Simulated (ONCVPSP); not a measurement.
# Manganese: generating and testing an ONCV potential

Task: generate the file, and judge it by its errors in other configurations, its logarithmic derivatives, its ghosts and its cutoff.

Method: ONCVPSP 4.0.1, PBEsol, scalar-relativistic.

## Step 1: Starting point

Typed settings, in words:

```json
{
  "element": "manganese (Mn, Z = 25)",
  "type": "optimised norm-conserving Vanderbilt (ONCV)",
  "frozen core": "[Ne]",
  "valence charge": "15",
  "reference configuration": "3s2 3p6 3d5 4s1 (charge +1)",
  "partial waves": "3s+4s: rc 1.10 bohr, ncon 3, nbas 6, qcut 12.4 1/bohr, 3 projectors, debl 2.1 Ha; 3p: rc 0.95 bohr, ncon 4, nbas 7, qcut 8.7 1/bohr, 2 projectors, debl 2.3 Ha; 3d: rc 1.45 bohr, ncon 4, nbas 9, qcut 9.2 1/bohr, 2 projectors, debl 0.3 Ha; f scattering state at 0.03 Ha: rc 0.95 bohr, ncon 4, nbas 7, qcut 12.3 1/bohr, local",
  "local potential": "the f channel",
  "core correction": "polynomial model core, fcfact 0.75"
}
```

The outer shells as boxes (Hund's rule for the drawing; the calculation is spin-unpolarised):

```
[Ne] core
3s [↑↓]
3p [↑↓][↑↓][↑↓]
3d [↑ ][↑ ][↑ ][↑ ][↑ ]
4s [↑ ]
```

An earlier all-electron run gives the scale for the radii.

All-electron outer shells of the reference configuration (PBEsol, scalar-relativistic, ld1.x):

| shell | level (eV) | outermost node (bohr) | outermost maximum (bohr) |
| --- | --- | --- | --- |
| 2p | -637.89 | – | 0.19 |
| 3s | -93.87 | 0.34 | 0.74 |
| 3p | -62.72 | 0.31 | 0.75 |
| 3d | -14.93 | – | 0.76 |
| 4s | -11.88 | 1.05 | 2.38 |
| 4p | -7.16 | 1.15 | 2.95 |

## Step 2: The generation run

The input, Mn.dat:

```
# ATOM AND REFERENCE CONFIGURATION
# atsym  z   nc   nv     iexc    psfile
  Mn 25.00    3    4  -116133      upf
#
#   n    l    f
    1    0    2.00
    2    0    2.00
    2    1    6.00
    3    0    2.00
    3    1    6.00
    3    2    5.00
    4    0    1.00
#
# PSEUDOPOTENTIAL AND OPTIMIZATION
# lmax
    3
#
#   l,   rc,      ep,       ncon, nbas, qcut
    0    1.10    0.00    3    6   12.40
    1    0.95    0.00    4    7    8.70
    2    1.45    0.00    4    9    9.20
    3    0.95    0.03    4    7   12.30
#
# LOCAL POTENTIAL
# lloc, lpopt,  rc(5),   dvloc0
    3    5    0.95    0.00
#
# VANDERBILT-KLEINMAN-BYLANDER PROJECTORs
# l, nproj, debl
    0    3    2.10
    1    2    2.30
    2    2    0.30
    3    0    2.30
#
# MODEL CORE CHARGE
# icmod, fcfact, rcfact
    1    0.75    0.00
#
# LOG DERIVATIVE ANALYSIS
# epsh1, epsh2, depsh
   -5.00    5.00    0.04
#
# OUTPUT GRID
# rlmax, drl
    6.00    0.01
#
# TEST CONFIGURATIONS
# ncnf
    4
# nvcnf
#   n    l    f
    4
    3    0    2.00
    3    1    6.00
    3    2    5.00
    4    0    2.00
#
    4
    3    0    2.00
    3    1    6.00
    3    2    5.00
    4    0    0.00
#
    4
    3    0    2.00
    3    1    6.00
    3    2    4.00
    4    0    0.00
#
    4
    3    0    2.00
    3    1    6.00
    3    2    6.00
    4    0    1.00
#
```

The run is started by

```bash
$ oncvpsp.x < Mn.dat > Mn.out
```

What the program wrote to Mn.out (without the consistency checks and plot data):

```text
ONCVPSP  (Optimized Norm-Conservinng Vanderbilt PSeudopotential)
scalar-relativistic version 4.0.1

#   n    l    f        energy (Ha)
    1    0    2.00    -2.3633229E+02
    2    0    2.00    -2.7606757E+01
    2    1    6.00    -2.3441860E+01
    3    0    2.00    -3.4498244E+00
    3    1    6.00    -2.3051207E+00
    3    2    5.00    -5.4883277E-01
    4    0    1.00    -4.3651714E-01

Reference configufation results
  iterations    26
  all-electron total energy (Ha)   -1.15685488D+03

Begin loop to  construct optimized pseudo wave functions
and semi-local pseudopoentials for all angular momenta

   Wellstate for l =  0  n =  5
     eigenvalue =   1.6635
     asymptotic potential =   2.1635
     half-point radius =  2.5777

Calculating optimized projector #   1

 for l=   0

    Fraction of norm inside rc  0.802719
    Optimizing pswf for qcut=  12.39 a_B^-1,  ecut=  76.72 Ha
    Residual kinetic energy error=  4.88D-07 Ha

    Energy error per electron        Cutoff
         Ha          eV             Ha
         0.01000     0.27211       40.55
         0.00100     0.02721       51.74
         0.00010     0.00272       60.98
         0.00001     0.00027       68.26

Calculating optimized projector #   2

 for l=   0

    Fraction of norm inside rc  0.038076
    Optimizing pswf for qcut=  12.39 a_B^-1,  ecut=  76.72 Ha
    Residual kinetic energy error=  8.02D-08 Ha

    Energy error per electron        Cutoff
         Ha          eV             Ha
         0.01000     0.27211       28.89
         0.00100     0.02721       42.66
         0.00010     0.00272       53.82
         0.00001     0.00027       62.60

Calculating optimized projector #   3

 for l=   0

    Fraction of norm inside rc  0.036456
    Optimizing pswf for qcut=  12.39 a_B^-1,  ecut=  76.72 Ha
    Residual kinetic energy error=  1.58D-07 Ha

    Energy error per electron        Cutoff
         Ha          eV             Ha
         0.01000     0.27211       32.06
         0.00100     0.02721       45.50
         0.00010     0.00272       56.51
         0.00001     0.00027       64.72

WARNING wellstate: negative energy specified for n= 4 l=  1
WARNING scattering state with energy  0.25000000
WARNING will be used for the first projector

   Wellstate for l =  1  n =  4
     eigenvalue =   0.2500
     asymptotic potential =   0.7500
     half-point radius =  2.1534

Calculating optimized projector #   1

 for l=   1

    Fraction of norm inside rc  0.609208
    Optimizing pswf for qcut=   8.68 a_B^-1,  ecut=  37.71 Ha
    Residual kinetic energy error=  6.23D-04 Ha

    Energy error per electron        Cutoff
         Ha          eV             Ha
         0.01000     0.27211       21.95
         0.00100     0.02721       28.42
         0.00010     0.00272      137.88
         0.00001     0.00027      168.01

Calculating optimized projector #   2

 for l=   1

    Fraction of norm inside rc  0.062402
    Optimizing pswf for qcut=   8.68 a_B^-1,  ecut=  37.71 Ha
    Residual kinetic energy error=  1.18D-04 Ha

    Energy error per electron        Cutoff
         Ha          eV             Ha
         0.01000     0.27211       18.27
         0.00100     0.02721       24.68
         0.00010     0.00272       41.53
         0.00001     0.00027      114.38

WARNING wellstate: negative energy specified for n= 4 l=  2
WARNING scattering state with energy  0.25000000
WARNING will be used for the first projector

   Wellstate for l =  2  n =  4
     eigenvalue =   0.2500
     asymptotic potential =   0.7500
     half-point radius =  4.1215

Calculating optimized projector #   1

 for l=   2

    Fraction of norm inside rc  0.730819
    Optimizing pswf for qcut=   9.21 a_B^-1,  ecut=  42.37 Ha
    Residual kinetic energy error=  1.64D-04 Ha

    Energy error per electron        Cutoff
         Ha          eV             Ha
         0.01000     0.27211       32.49
         0.00100     0.02721       37.92
         0.00010     0.00272       52.05
         0.00001     0.00027      145.23

Calculating optimized projector #   2

 for l=   2

    Fraction of norm inside rc  0.096407
    Optimizing pswf for qcut=   9.21 a_B^-1,  ecut=  42.37 Ha
    Residual kinetic energy error=  8.43D-05 Ha

    Energy error per electron        Cutoff
         Ha          eV             Ha
         0.01000     0.27211       29.34
         0.00100     0.02721       36.43
         0.00010     0.00272       42.29
         0.00001     0.00027       75.02

   Wellstate for l =  3  n =  4
     eigenvalue =   0.0300
     asymptotic potential =   0.5300
     half-point radius = 17.1039

Calculating optimized projector #   1

 for l=   3

    Fraction of norm inside rc  0.000011
    Optimizing pswf for qcut=  12.28 a_B^-1,  ecut=  75.42 Ha
    Residual kinetic energy error=  3.89D-09 Ha

    Energy error per electron        Cutoff
         Ha          eV             Ha
         0.01000     0.27211        0.60
         0.00100     0.02721        1.57
         0.00010     0.00272        4.59
         0.00001     0.00027       13.92

Construct Vanderbilt / Kleinmman-Bylander projectors

B matrix Hermiticity error, ll=   0
   1   2    3.0966E-04
   1   3   -5.6595E-04
   2   3    7.2357E-05

  Orthonormal projector coefficients  3.1214E+01  4.7451E+00  3.9254E-01

B matrix Hermiticity error, ll=   1
   1   2    3.1537E-04

  Orthonormal projector coefficients  1.1962E+01  3.3598E+00

B matrix Hermiticity error, ll=   2
   1   2    6.6965E-05

  Orthonormal projector coefficients -5.1860E+00 -4.3432E+00

Model core correction analysis
  based on d2Exc/dn_idn_j

d2excae - all-electron derivatives

   -4.152054D-02   -3.824994D-02   -2.696855D-02   -1.795975D-03
   -3.833186D-02   -3.628235D-02   -2.595564D-02   -1.593498D-03
   -2.734791D-02   -2.631241D-02   -2.113973D-02   -1.128461D-03
   -2.181749D-03   -2.069414D-03   -1.652596D-03   -1.654669D-04

d2excps - pseudofunction derivatives with no core correction

   -4.372017D-02   -4.077701D-02   -2.964082D-02   -2.077077D-03
   -4.085882D-02   -3.857209D-02   -2.815255D-02   -1.897653D-03
   -3.002003D-02   -2.850920D-02   -2.274060D-02   -1.155222D-03
   -2.462803D-03   -2.373538D-03   -1.679351D-03   -1.890851D-04

rms 2nd derivative error    1.762354E-03

Polynomial model core charge

d2excps - pseudofunction derivatives with core correction

   -4.146483D-02   -3.832602D-02   -2.890220D-02   -1.860141D-03
   -3.840787D-02   -3.585371D-02   -2.738813D-02   -1.659899D-03
   -2.928134D-02   -2.774471D-02   -2.250419D-02   -1.080818D-03
   -2.245842D-03   -2.135752D-03   -1.604936D-03   -1.689083D-04

rms 2nd derivative error    9.240681E-04

Pseudoatom total energy -102.476243

Diagnostic tests using Vanderbilt-Kleinman-Bylander pseudopotentials
  1 or more projectors used as specified by nproj input data

   l    rcore       rmatch      e in        delta e   norm test  slope test

   0   1.1024142   1.1358859  -3.4498244  -0.0000232   1.0001648   1.0001802
   0   1.1024142   1.1358859  -0.4365171   0.0000090   1.0000867   1.0000754
   0   1.1024142   1.1358859   1.6634829   0.0001024   1.0004787   1.0004787

   1   0.9549778   0.9839730  -2.3051207  -0.0000367   1.0001502   1.0002039
   1   0.9549778   0.9839730   0.2500000   0.0000096   1.0003847   1.0003847

   2   1.4516166   1.4956908  -0.5488328  -0.0000035   1.0000899   1.0000961
   2   1.4516166   1.4956908   0.2500000  -0.0000010   1.0001986   1.0001986

   3   0.9549778   0.9839730   0.0300000   0.0001037   1.0000036   1.0000036

 Testing for bound ghosts
   n   l    E NL Schr. Eq   E Basis Diag.   E Cutoff

   1   0       -3.449848       -3.449652    155.28
   2   0       -0.436508       -0.098732    155.28

   2   1       -2.305157       -2.301848    243.27

   3   2       -0.548836       -0.545628    210.32

 Testing for highly-localized positive-energy ghosts
       l    <radius>/rc     E Basis Diag.   E Cutoff

       0        0.699399       25.207525    155.28  WARNING - GHOST(+)

Test configuration 0

   n   l     f        eae           eps        diff
   1   0  2.0000 -236.33228963
   2   0  2.0000  -27.60675663
   2   1  6.0000  -23.44185977
   3   0  2.0000   -3.44982443   -3.44984761   -2.32D-05
   3   1  6.0000   -2.30512070   -2.30515742   -3.67D-05
   3   2  5.0000   -0.54883277   -0.54883623   -3.46D-06
   4   0  1.0000   -0.43651714   -0.43650812    9.02D-06

    Total energies and differences
      AE_ref= -1.15685488D+03  AE_tst= -1.15685488D+03  dif=  0.00D+00
      PS_ref= -1.02476243D+02  PS_tst= -1.02476243D+02  dif=  7.11D-14
      PSP excitation error= -7.11D-14

Test configuration 1

   n   l     f        eae           eps        diff
   1   0  2.0000 -236.02738122
   2   0  2.0000  -27.30869210
   2   1  6.0000  -23.14321383
   3   0  2.0000   -3.14736793   -3.14726070    1.07D-04
   3   1  6.0000   -2.00219575   -2.00218821    7.55D-06
   3   2  5.0000   -0.24968332   -0.24936065    3.23D-04
   4   0  2.0000   -0.18833920   -0.18839719   -5.80D-05

    Total energies and differences
      AE_ref= -1.15685488D+03  AE_tst= -1.15716478D+03  dif= -3.10D-01
      PS_ref= -1.02476243D+02  PS_tst= -1.02786206D+02  dif= -3.10D-01
      PSP excitation error=  6.09D-05

Test configuration 2

   n   l     f        eae           eps        diff
   1   0  2.0000 -236.68849547
   2   0  2.0000  -27.95261735
   2   1  6.0000  -23.78859054
   3   0  2.0000   -3.80054274   -3.80086922   -3.26D-04
   3   1  6.0000   -2.65597507   -2.65618672   -2.12D-04
   3   2  5.0000   -0.89231028   -0.89285348   -5.43D-04

    Total energies and differences
      AE_ref= -1.15685488D+03  AE_tst= -1.15628482D+03  dif=  5.70D-01
      PS_ref= -1.02476243D+02  PS_tst= -1.01906217D+02  dif=  5.70D-01
      PSP excitation error=  3.23D-05

Test configuration 3

   n   l     f        eae           eps        diff
   1   0  2.0000 -237.38077616
   2   0  2.0000  -28.66941917
   2   1  6.0000  -24.50321923
   3   0  2.0000   -4.46683287   -4.46529138    1.54D-03
   3   1  6.0000   -3.31251177   -3.31132901    1.18D-03
   3   2  4.0000   -1.51270486   -1.50864513    4.06D-03

    Total energies and differences
      AE_ref= -1.15685488D+03  AE_tst= -1.15509120D+03  dif=  1.76D+00
      PS_ref= -1.02476243D+02  PS_tst= -1.00713750D+02  dif=  1.76D+00
      PSP excitation error=  1.19D-03

Test configuration 4

   n   l     f        eae           eps        diff
   1   0  2.0000 -235.87348933
   2   0  2.0000  -27.13322061
   2   1  6.0000  -22.96981109
   3   0  2.0000   -2.99064162   -2.99038423    2.57D-04
   3   1  6.0000   -1.85066743   -1.85024403    4.23D-04
   3   2  6.0000   -0.12463930   -0.12487932   -2.40D-04
   4   0  1.0000   -0.15217728   -0.15187923    2.98D-04

    Total energies and differences
      AE_ref= -1.15685488D+03  AE_tst= -1.15717824D+03  dif= -3.23D-01
      PS_ref= -1.02476243D+02  PS_tst= -1.02799852D+02  dif= -3.24D-01
      PSP excitation error=  2.51D-04
```

Wall time 4.6 s (1 thread, shared host).

The projector energies used in the p channel were -2.305, 0.250 Ha; the program set a typed value aside. The projector energies used in the d channel were -0.549, 0.250 Ha; the program set a typed value aside.

Partial waves on a coarse radial grid (AE all-electron, PS pseudo):

```csv
r (bohr),3s AE,3s PS,3p AE,3p PS
0.072,0.0775,0.0369,-0.3731,0.0275
0.145,-0.5337,0.0998,-0.5899,0.1089
0.217,-0.6124,0.2040,-0.4476,0.2343
0.290,-0.3123,0.3556,-0.1161,0.3926
0.362,0.1127,0.5391,0.2483,0.5613
0.435,0.5214,0.7370,0.5745,0.7273
0.507,0.8369,0.9182,0.8220,0.8729
0.580,1.0513,1.0644,0.9924,0.9926
0.652,1.1677,1.1577,1.0894,1.0759
0.725,1.2083,1.1967,1.1293,1.1196
0.798,1.1920,1.1854,1.1252,1.1219
0.870,1.1378,1.1354,1.0903,1.0898
0.942,1.0604,1.0599,1.0352,1.0351
1.015,0.9691,0.9690,0.9668,0.9667
1.088,0.8731,0.8729,0.8919,0.8918
1.160,0.7789,0.7788,0.8159,0.8158
1.232,0.6888,0.6887,0.7407,0.7406
1.305,0.6035,0.6034,0.6673,0.6672
1.378,0.5256,0.5255,0.5980,0.5979
1.450,0.4563,0.4562,0.5344,0.5343
1.522,0.3944,0.3944,0.4759,0.4758
1.595,0.3390,0.3390,0.4218,0.4217
1.668,0.2905,0.2904,0.3728,0.3728
1.740,0.2487,0.2487,0.3293,0.3293
1.812,0.2125,0.2125,0.2904,0.2904
1.885,0.1808,0.1808,0.2552,0.2551
```

Densities times 4π (e/bohr³); a dash where the program caps the true core:

```csv
r (bohr),pseudo valence,true core,model core
0.072,1.437,–,440
0.217,9.544,–,319
0.362,22.64,103,97.14
0.507,32.15,12.73,12.73
0.652,32.21,1.457,1.457
0.798,24.36,0.159,0.159
0.942,15.16,0.01794,0.01794
1.088,8.487,0.001973,0.001973
1.232,4.705,0.0002259,0.0002259
1.378,2.684,2.543e-05,2.543e-05
1.522,1.609,3.035e-06,3.035e-06
1.668,0.9977,3.887e-07,3.887e-07
1.812,0.6525,0,0
```

## Step 3: The configuration tests of the same run

Energies count from the reference configuration 3s2 3p6 3d5 4s1; the error is all-electron less pseudo.

| valence configuration | charge | ΔE all-electron (eV) | error AE − PS (meV) |
| --- | --- | --- | --- |
| 3s2 3p6 3d5 4s2 | 0 | -8.433 | +1.7 |
| 3s2 3p6 3d5 4s0 | +2 | 15.512 | +0.9 |
| 3s2 3p6 3d4 4s0 | +3 | 47.992 | +32 |
| 3s2 3p6 3d6 4s1 | 0 | -8.799 | +6.8 |

## Step 4: Scattering by logarithmic derivatives

Taken from the files of the generation run. The phase is arctan(r·R′/R) of the radial function R, unwrapped, with energies in Ha. A pole is an energy at which the radial function vanishes at the test radius. The pseudo phase is shifted by a multiple of π to meet the all-electron one at the reference energy. Levels narrower than the energy grid can be missing from the poles. The last column is the largest difference on the grid between −0.5 and +0.5 Ha.

```tsv
channel	radius (bohr)	reference (Ha)	poles AE	poles PS	window around the reference with phases within 0.05 rad (Ha)	largest difference near zero (rad)
s	1.12	-0.44	-1.22	-1.22	the whole range	0.000
p	0.97	-2.31	2.11	2.11	the whole range	0.000
d	1.47	-0.55	0.25	0.25	the whole range	0.000
f	0.97	0.03	none	none	the whole range	0.000
```

Phases (rad) along the scan:

```csv
E (Ha),s AE,s PS,d AE,d PS
-4.96,-0.255,-0.255,1.279,1.278
-4.48,-0.699,-0.699,1.256,1.255
-4.00,-1.006,-1.006,1.227,1.226
-3.52,-1.200,-1.200,1.189,1.188
-3.04,-1.327,-1.327,1.135,1.135
-2.56,-1.416,-1.416,1.055,1.054
-2.08,-1.483,-1.483,0.915,0.915
-1.60,-1.536,-1.536,0.619,0.619
-1.12,-1.580,-1.580,-0.124,-0.124
-0.64,-1.618,-1.618,-1.011,-1.011
-0.16,-1.653,-1.653,-1.403,-1.403
0.32,-1.687,-1.687,-1.595,-1.595
0.80,-1.720,-1.720,-1.729,-1.730
1.28,-1.754,-1.754,-1.860,-1.860
1.76,-1.790,-1.790,-2.027,-2.029
2.24,-1.831,-1.831,-2.301,-2.311
2.72,-1.877,-1.877,-2.825,-2.857
3.20,-1.933,-1.933,-3.548,-3.596
3.68,-2.002,-2.002,-4.025,-4.062
4.16,-2.092,-2.092,-4.265,-4.293
4.64,-2.214,-2.214,-4.399,-4.423
```

## Step 5: Convergence and ghost test

Read off the output, the cutoffs (Ha) at which the residual kinetic energy of the hardest occupied pseudo-wave falls to 1 and 0.1 mHa per electron: 52 Ha and 138 Ha.

The program's own ghost test: no bound ghost flagged; GHOST(+) flagged for s at 685.9 eV.

Cutoff (Ha) at which the first wave of each channel reaches a given error (Ha per electron):

```csv
error,s,p,d,f
1.0e-02,40.5,22.0,32.5,0.6
3.2e-03,46.4,24.8,35.3,1.0
1.0e-03,51.7,28.4,37.9,1.6
3.2e-04,56.8,75.4,40.5,2.5
1.0e-04,61.0,137.9,52.0,4.6
3.2e-05,64.9,154.7,112.1,8.3
1.0e-05,68.3,168.0,145.2,13.9
```

## Step 6: Results

```
                                                quantity                                     value
  cutoffs for 1 and 0.1 mHa per electron, occupied waves                          52 Ha and 138 Ha
                                            bound ghosts                                none found
                                          GHOST(+) flags                               s at 686 eV
                            largest test error (AE − PS)              +32 meV, for 3s2 3p6 3d4 4s0
largest phase difference near zero energy, channels read                                 0.000 rad
 rms error of d²Exc/dn², without and with the model core                         1.76 and 0.92 mHa
                 projector energies reset by the program  p: -2.305, 0.250 Ha; d: -0.549, 0.250 Ha
```

By total energies transferability is fair: the largest error is 32 meV on 48.0 eV, for 3s2 3p6 3d4 4s0. That test lies far up in energy; among those under 40 eV, nearer to bonding, the largest error is 6.8 meV. It counts as hard, with 52 Ha needed at the looser tolerance. The tighter tolerance needs 138 Ha, and converged work needs a cutoff nearer that. At the looser tolerance the 3s wave is the slowest; 4s needs 43 Ha. No bound ghost shows below the valence levels. Near zero energy the phases of the channels with partial waves agree within 0.001 rad. The program also flags highly localised states, GHOST(+) (s). These are tests on the free atom; a crystal test is still owed.
